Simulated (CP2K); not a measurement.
# GaH2O2F (SMILES [OH][Ga]([OH])[F]): PBE/DZVP-MOLOPT-SR-GTH (core potential)

Aim: the vertical singlet–triplet gap of GaH2O2F at PBE/DZVP-MOLOPT-SR-GTH (core potential), from 2 runs. 

The results are computed with CP2K 2026.2.

1 further run of the same task is left out (set aside as unsound or not needed).

**1. The molecule**

GaH2O2F: 6 atoms, total charge 0, spin state singlet. As SMILES, `[OH][Ga]([OH])[F]`. The coordinates come from a PBE0-D4/def2-TZVP relaxation. This is one conformer, not always the lowest.

Bond lengths: O1–Ga2 1.769 Å, Ga2–O3 1.762 Å, Ga2–F4 1.743 Å, O1–H5 0.960 Å, O3–H6 0.960 Å. Angles: O1–Ga2–O3 123.2°, O1–Ga2–F4 118.9°, O3–Ga2–F4 117.8°, Ga2–O1–H5 113.2°, Ga2–O3–H6 112.9°.

**2. The energy at PBE/DZVP-MOLOPT-SR-GTH (core potential)**

File run.inp:

```
&GLOBAL
  PROJECT_NAME run
  RUN_TYPE ENERGY
  PRINT_LEVEL MEDIUM
&END

&FORCE_EVAL
  METHOD QS
  &DFT
    BASIS_SET_FILE_NAME BASIS_MOLOPT
    POTENTIAL_FILE_NAME GTH_POTENTIALS
    &QS
      METHOD GPW
      EPS_DEFAULT 1.0E-10
    &END
    &MGRID
      CUTOFF 400
      REL_CUTOFF 50
      NGRIDS 4
    &END
    &POISSON
      PERIODIC NONE
      POISSON_SOLVER MULTIPOLE
    &END
    # self-consistent field
    &SCF
      SCF_GUESS ATOMIC
      EPS_SCF 1.0E-06
      MAX_SCF 30
      &OT
        MINIMIZER DIIS
        PRECONDITIONER FULL_ALL
      &END
      &OUTER_SCF
        EPS_SCF 1.0E-06
        MAX_SCF 5
      &END
    &END
    &XC
      &XC_FUNCTIONAL PBE
      &END
    &END
    &PRINT
      &MOMENTS
        PERIODIC F
        REFERENCE COM
        MAX_MOMENT 1
      &END
      &MO_CUBES
        NLUMO 1
        NHOMO -1
        WRITE_CUBE F
      &END
      &HIRSHFELD OFF
      &END
    &END
  &END
  &SUBSYS
    # vacuum box
    &CELL
      ABC 8.9 10 10.2
      PERIODIC NONE
    &END
    &COORD
      UNIT bohr
      O     -0.5616266     2.5530200    -1.0862146
      Ga    -0.1288793    -0.6470422    -0.2222318
      O      1.5011984    -1.5917163     2.5233513
      F     -1.3655161    -3.0023969    -2.1633585
      H     -1.4906160     2.7571104    -2.6320105
      H      2.1244301    -0.1897285     3.4931587
    &END
    &TOPOLOGY
      &CENTER_COORDINATES
      &END
    &END
    &KIND O
      BASIS_SET DZVP-MOLOPT-SR-GTH-q6
      POTENTIAL GTH-PBE-q6
    &END
    &KIND Ga
      BASIS_SET DZVP-MOLOPT-SR-GTH-q13
      POTENTIAL GTH-PBE-q13
    &END
    &KIND F
      BASIS_SET DZVP-MOLOPT-SR-GTH-q7
      POTENTIAL GTH-PBE-q7
    &END
    &KIND H
      BASIS_SET DZVP-MOLOPT-SR-GTH-q1
      POTENTIAL GTH-PBE-q1
    &END
  &END
&END
```

Command:

```console
$ OMP_NUM_THREADS=1 cp2k.psmp run.inp > run.out
```

What it wrote:

```text
CP2K| version string:                                       CP2K version 2026.2
[...]
 GLOBAL| Method name                                                        CP2K
[...]
 GLOBAL| Run type                                                         ENERGY
[...]
 DFT| Spin restricted Kohn-Sham (RKS) calculation                            RKS
 DFT| Multiplicity                                                             1
[...]
 DFT| Charge                                                                   0
[...]
 FUNCTIONAL| PBE:
 QS| Method:                                                                 GPW
[...]
 QS| Density cutoff [a.u.]:                                                200.0
[...]
 QS| Relative density cutoff [a.u.]:                                        25.0
[...]
                             - Atoms:                                          6
[...]
                             - Spherical basis functions:                     74
[...]
 Number of electrons:                                                         34
[...]
     1 OT DIIS     0.15E+00    0.9     0.30567368      -128.8374171364 -1.29E+02
[...]
     9 OT DIIS     0.15E+00    1.1     0.00000025      -132.1183318961 -5.67E-10
  *** SCF run converged in     9 steps ***
[...]
  Overlap energy of the core charge distribution:               0.00000013372152
  Self energy of the core charge distribution:               -247.47971277725324
  Core Hamiltonian energy:                                     72.23417949356451
  Hartree energy:                                              65.76363700964254
  Exchange-correlation energy:                                -22.63643575573072
  Total energy:                                              -132.11833189605539
[...]
                     Mulliken Population Analysis
 #  Atom  Element  Kind  Atomic population                           Net charge
       1     O        1          6.359049                             -0.359049
       2     Ga       2         12.185235                              0.814765
       3     O        1          6.346551                             -0.346551
       4     F        3          7.366571                             -0.366571
       5     H        4          0.869868                              0.130132
       6     H        4          0.872726                              0.127274
 # Total charge                             34.000000                 -0.000000
[...]
  Dipole moment [Debye]
    X=  0.1696064E+00 Y=  0.1902191E+01 Z=  0.1982671E+00  Total=      1.9200018
[...]
 HOMO - LUMO gap [eV] :    5.335195
 ENERGY| Total FORCE_EVAL ( QS ) energy [hartree]           -132.118331896055395
[...]
```

It took 43 s on 1 thread of Arm Neoverse V1, shared host; peak memory 0.71 GiB.

**3. The triplet**

File molecule.inp:

```
&GLOBAL
 PROJECT_NAME molecule
 RUN_TYPE ENERGY
 PRINT_LEVEL MEDIUM
&END GLOBAL

&FORCE_EVAL
 METHOD QS
 &DFT
  BASIS_SET_FILE_NAME BASIS_MOLOPT
  POTENTIAL_FILE_NAME GTH_POTENTIALS
  CHARGE 0
  MULTIPLICITY 3
  UNRESTRICTED_KOHN_SHAM T
  &QS
   METHOD GPW
   EPS_DEFAULT 1.0E-10
  &END QS
  &MGRID
   CUTOFF 400
   REL_CUTOFF 50
   NGRIDS 4
  &END MGRID
  &POISSON
   PERIODIC NONE
   POISSON_SOLVER MULTIPOLE
  &END POISSON
  &SCF
   SCF_GUESS ATOMIC
   EPS_SCF 1.0E-05
   MAX_SCF 40
   &OT ON
    MINIMIZER DIIS
    PRECONDITIONER FULL_ALL
   &END OT
   &OUTER_SCF
    EPS_SCF 1.0E-05
    MAX_SCF 2
   &END OUTER_SCF
  &END SCF
  &XC
   &XC_FUNCTIONAL PBE
   &END XC_FUNCTIONAL
  &END XC
  &PRINT
   &MOMENTS
    PERIODIC F
    REFERENCE COM
    MAX_MOMENT 1
   &END MOMENTS
   &MO_CUBES
    NLUMO 2
    NHOMO -1
    WRITE_CUBE F
   &END MO_CUBES
   &HIRSHFELD OFF
   &END HIRSHFELD
  &END PRINT
 &END DFT
 &SUBSYS
  &CELL
   ABC [angstrom] 8.9 10 10.2
   PERIODIC NONE
  &END CELL
  &COORD
   O     -0.297200     1.351000    -0.574800
   Ga    -0.068200    -0.342400    -0.117600
   O      0.794400    -0.842300     1.335300
   F     -0.722600    -1.588800    -1.144800
   H     -0.788800     1.459000    -1.392800
   H      1.124200    -0.100400     1.848500
  &END COORD
  &TOPOLOGY
   &CENTER_COORDINATES
   &END CENTER_COORDINATES
  &END TOPOLOGY
  &KIND O
   BASIS_SET DZVP-MOLOPT-SR-GTH-q6
   POTENTIAL GTH-PBE-q6
  &END KIND
  &KIND Ga
   BASIS_SET DZVP-MOLOPT-SR-GTH-q13
   POTENTIAL GTH-PBE-q13
  &END KIND
  &KIND F
   BASIS_SET DZVP-MOLOPT-SR-GTH-q7
   POTENTIAL GTH-PBE-q7
  &END KIND
  &KIND H
   BASIS_SET DZVP-MOLOPT-SR-GTH-q1
   POTENTIAL GTH-PBE-q1
  &END KIND
 &END SUBSYS
&END FORCE_EVAL
```

Command:

```console
$ OMP_NUM_THREADS=1 cp2k.psmp molecule.inp > molecule.out
```

What it wrote:

```text
CP2K| version string:                                       CP2K version 2026.2
[...]
 GLOBAL| Method name                                                        CP2K
[...]
 GLOBAL| Run type                                                         ENERGY
[...]
 DFT| Spin unrestricted (spin-polarized) Kohn-Sham calculation               UKS
 DFT| Multiplicity                                                             3
[...]
 DFT| Charge                                                                   0
[...]
 FUNCTIONAL| PBE:
 QS| Method:                                                                 GPW
[...]
 QS| Density cutoff [a.u.]:                                                200.0
[...]
 QS| Relative density cutoff [a.u.]:                                        25.0
[...]
                             - Atoms:                                          6
[...]
                             - Spherical basis functions:                     74
[...]
 Number of electrons:                                                         18
[...]
     1 OT DIIS     0.15E+00    1.5     0.12191325      -128.9962059050 -1.29E+02
[...]
     7 OT DIIS     0.15E+00    1.7     0.00000823      -131.9201770439 -2.31E-07
  *** SCF run converged in     7 steps ***
[...]
  Overlap energy of the core charge distribution:               0.00000013372147
  Self energy of the core charge distribution:               -247.47971277725324
  Core Hamiltonian energy:                                     72.40517313449456
  Hartree energy:                                              65.73539431639347
  Exchange-correlation energy:                                -22.58103185127819
  Total energy:                                              -131.92017704392194
[...]
                     Mulliken Population Analysis
 #  Atom  Element  Kind  Atomic population (alpha,beta) Net charge  Spin moment
       1     O        1         3.304819     2.807915    -0.112734     0.496904
       2     Ga       2         6.849180     5.939344     0.211476     0.909836
       3     O        1         3.307444     2.795113    -0.102557     0.512331
       4     F        3         3.693262     3.611479    -0.304741     0.081784
       5     H        4         0.422068     0.420350     0.157582     0.001718
       6     H        4         0.423226     0.425799     0.150974    -0.002573
 # Total charge and spin       18.000000    16.000000     0.000000     2.000000
[...]
  Dipole moment [Debye]
    X=  0.5351442E+00 Y=  0.2793559E+01 Z=  0.1085203E+01  Total=      3.0443415
[...]
 HOMO - LUMO gap [eV] :    0.109009
 ENERGY| Total FORCE_EVAL ( QS ) energy [hartree]           -131.920177043921939
[...]
```

Wall time 84 s (1 thread of Arm Neoverse V1, shared host); peak memory 0.9 GiB.

**4. Outcome**

Level: PBE/DZVP-MOLOPT-SR-GTH (core potential).

```
                                        quantity          value
                           singlet: total energy  -132.11833 Eh
                          singlet: dipole moment         1.92 D
                            singlet: HOMO energy       -7.73 eV
                            singlet: LUMO energy       -2.39 eV
                          singlet: HOMO–LUMO gap        5.34 eV
                           triplet: total energy  -131.92018 Eh
                          triplet: dipole moment         3.04 D
     triplet: HOMO energy (highest over α and β)       -2.80 eV
                                   triplet: ⟨S²⟩          2.005
vertical energy of the triplet above the singlet       5.392 eV
```

What this shows: At this shape the triplet lies 5.39 eV (124 kcal/mol) above the singlet.
